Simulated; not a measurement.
**HBr (hydrogen bromide) at wB97X/STO-3G**

What is the electronic atomisation energy of HBr (hydrogen bromide) at wB97X/STO-3G? 

The results are computed with an electronic-structure code.

35 further runs of the same task are left out: 4 that didn't finish, 31 set aside as unsound or not needed.

**1. The structure to begin with**

The species is HBr (2 atoms), meant as a singlet with charge 0. As SMILES, `Br`. The coordinates come from a GFN2-xTB relaxation.

Bond lengths: Br1–H2 1.401 Å.

**2. The energy at wB97X/STO-3G**

Input file in.yaml:

```yaml
crystal:
  periodic: [false, false, false]
  atoms:
    - {symbol: Br, position_ang: [-0.594900, 0.214950, -0.300840]}
    - {symbol: H, position_ang: [0.594900, -0.214950, 0.300840]}
basis:
  gaussian:
    orbitals: STO-3G
accuracy: high
hamiltonian:
  xc: {name: wB97X}
magnetization:
  spin_polarized: false
total_charge: 0
```

On the command line:

```
dft run in.yaml --threads 1 --pin off --max-ram 2610MiB --events-out events.jsonl --progress --plain --runs-dir runs
```

The log of the run:

```text
Warning: RAYON_NUM_THREADS=1 ignored (pool sized by the plan → 1); use --threads N
Functional definition: wB97X
  name "wB97X"
  parameter omega = 0.3/bohr
  parameter cx = 0.157706
  parameter cx1 = 0.726479
  parameter cx2 = 1.04760
  parameter cx3 = -5.70635
  parameter cx4 = 13.2794
  parameter css1 = -4.33879
  parameter css2 = 18.2308
  parameter css3 = -31.7430
  parameter css4 = 17.2901
  parameter cos1 = 2.37031
  parameter cos2 = -11.3995
  parameter cos3 = 6.58405
  parameter cos4 = -3.78132
  exchange = spin_sum(e_x_unif_sr(omega)*poly(b97_u_x, 1 - cx, cx1, cx2, cx3, cx4)) + cx*exact_x_sr(omega)
      + exact_x_lr(omega)
  correlation = spin_sum(e_c_pw_same_spin*poly(b97_u_same, 1, css1, css2, css3, css4))
      + integral(e_c_pw_opposite_spin*poly(b97_u_opposite, 1, cos1, cos2, cos3, cos4))
211 factors; integrals over basis functions are off by at most 9.3e-9 eV
61 factors; integrals over basis functions are off by at most 1.3e-9 eV
mean field evaluation 1: about -69297.5824 eV, gradient 9.9e0 eV
mean field evaluation 2: about -69298.0943 eV, gradient 1.2e0 eV
mean field evaluation 4: about -69298.0946 eV, gradient 8.9e-2 eV
mean field evaluation 8: about -69298.0947 eV, gradient 4.8e-6 eV
mean field -69298.09469139 eV, -2546.6580079730 hartree, gradient 1.2e-9 eV, S^2 0.000000; 0 other end points of the search recorded, 0 dependent functions left out
reference -69298.09469040 eV, -2546.6580079364 hartree; 18, 18 occupied and 1, 1 virtual orbitals, 211 factors
Total energy: -69298.09469040 eV, -2546.6580079364 hartree
```

Wall time 2.2 s (1 thread of Arm Neoverse V1, shared host); peak memory 0.16 GiB.

**3. The Br atom at the same level**

Input file run.yaml:

```yaml
crystal:
  periodic: [false, false, false]
  atoms:
    - symbol: Br
      position_ang: [0.000000, 0.000000, 0.000000]
basis:
  gaussian:
    orbitals: STO-3G
magnetization:
  spin_polarized: true
  initial_magnetization: 1
hamiltonian:
  xc: {name: wB97X}
accuracy: high
```

Run the same way, it converges to -2546.02276 Eh (log not shown).

**4. The H atom**

Input file in.yaml:

```yaml
crystal:
  periodic: [false, false, false]
  atoms:
    - symbol: H
      position_ang: [0.000000, 0.000000, 0.000000]
basis:
  gaussian:
    orbitals: STO-3G
magnetization:
  spin_polarized: true
  initial_magnetization: 1
hamiltonian:
  xc: {name: wB97X}
accuracy: high
```

Run the same way, it converges to -0.46692 Eh (log not shown).

**5. Results**

Level: wB97X/STO-3G.

```
                     quantity           value
       molecule: total energy  -2546.65801 Eh
        Br atom: total energy  -2546.02276 Eh
                Br atom: ⟨S²⟩           0.750
         H atom: total energy     -0.46692 Eh
                 H atom: ⟨S²⟩           0.750
electronic atomisation energy        4.580 eV
```

**Reading.** Taking the molecule apart into free atoms costs 4.58 eV (442 kJ/mol), before zero-point energy and without spin-orbit coupling. In a minimal basis such a difference can be off by several eV, whatever the method.
